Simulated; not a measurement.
Consider an atomisation energy of H₅SbSeSi, SMILES [SiH3][SbH][SeH] (unnamed code through its Python package).

The script, `tae_h5sbsesi.py`:
```python
# -*- coding: utf-8 -*-
"""Energy to split H5SbSeSi into its atoms."""

from collections import Counter

import dft

BASIS_SET = "def2-SVP"
XC = "CAM-B3LYP"


def single_point(molecule, charge=0, unpaired=0):
    calc = molecule.calculation().basis(gaussian=BASIS_SET).functional(XC)
    if charge:
        calc = calc.charge(charge)
    if unpaired:
        calc = calc.spin("collinear", total=unpaired)
    return calc.run(threads=1).report["free_energy_ev"]

GEOMETRY = """
Si   -0.81180    0.91340   -0.67680
Sb    1.11480   -0.60200   -0.62260
Se    0.01560   -1.97890    1.26870
H    -1.92780    0.28180   -1.31380
H    -0.51530    2.14660   -1.49080
H    -1.21430    1.37050    0.68110
H     1.99140    0.44000    0.52590
H     1.43960   -2.62850    1.57250
"""

mol = dft.Crystal.molecule()
for line in GEOMETRY.strip().splitlines():
    symbol, *xyz = line.split()
    mol = mol.atom(symbol, [float(v) for v in xyz])

# unpaired electrons of the ground-state atoms
unpaired = {"Si": 2, "Sb": 3, "Se": 2, "H": 1}
counts = Counter(site.symbol for site in mol.cartesian_sites)
atom_energy = {s: single_point(dft.Crystal.molecule().atom(s, (0, 0, 0)), 0, unpaired[s]) for s in counts}
whole = single_point(mol, 0, 0)
for s, e in atom_energy.items():
    print(f"{s:2s} x{counts[s]}  {e:14.5f} eV")
print(f"H5SbSeSi: {whole:.5f} eV")
split = sum(counts[s] * e for s, e in atom_energy.items()) - whole
print(f"atomisation energy (no zero-point term): {split:.3f} eV, {split / sum(counts.values()):.3f} eV an atom")
```

What does it cost to take this molecule apart into atoms?

20.053 eV from the electronic energies, without the zero-point term.

The run itself:

`python tae_h5sbsesi.py` gives:
```text
Si x1     -7871.66477 eV
Sb x1     -6536.07603 eV
Se x1    -65343.23951 eV
H  x5       -13.54842 eV
H5SbSeSi: -79838.77550 eV
atomisation energy (no zero-point term): 20.053 eV, 2.507 eV an atom
```

Caveats:
- Total energies depend on the basis set; only differences at equal settings carry meaning.
- The geometry is a force-field or estimated start, not a minimum of this method, and the basis set is short of its limit. All parts are taken at fixed geometry, without zero-point energy.
- def2 sets replace the cores of elements past krypton by effective core potentials.
- The spin-orbit lowering of heavy atoms is left out.
- Run time: 9.3 s on 1 thread of Arm Neoverse V1, on a shared host, peak memory 0.33 GiB.
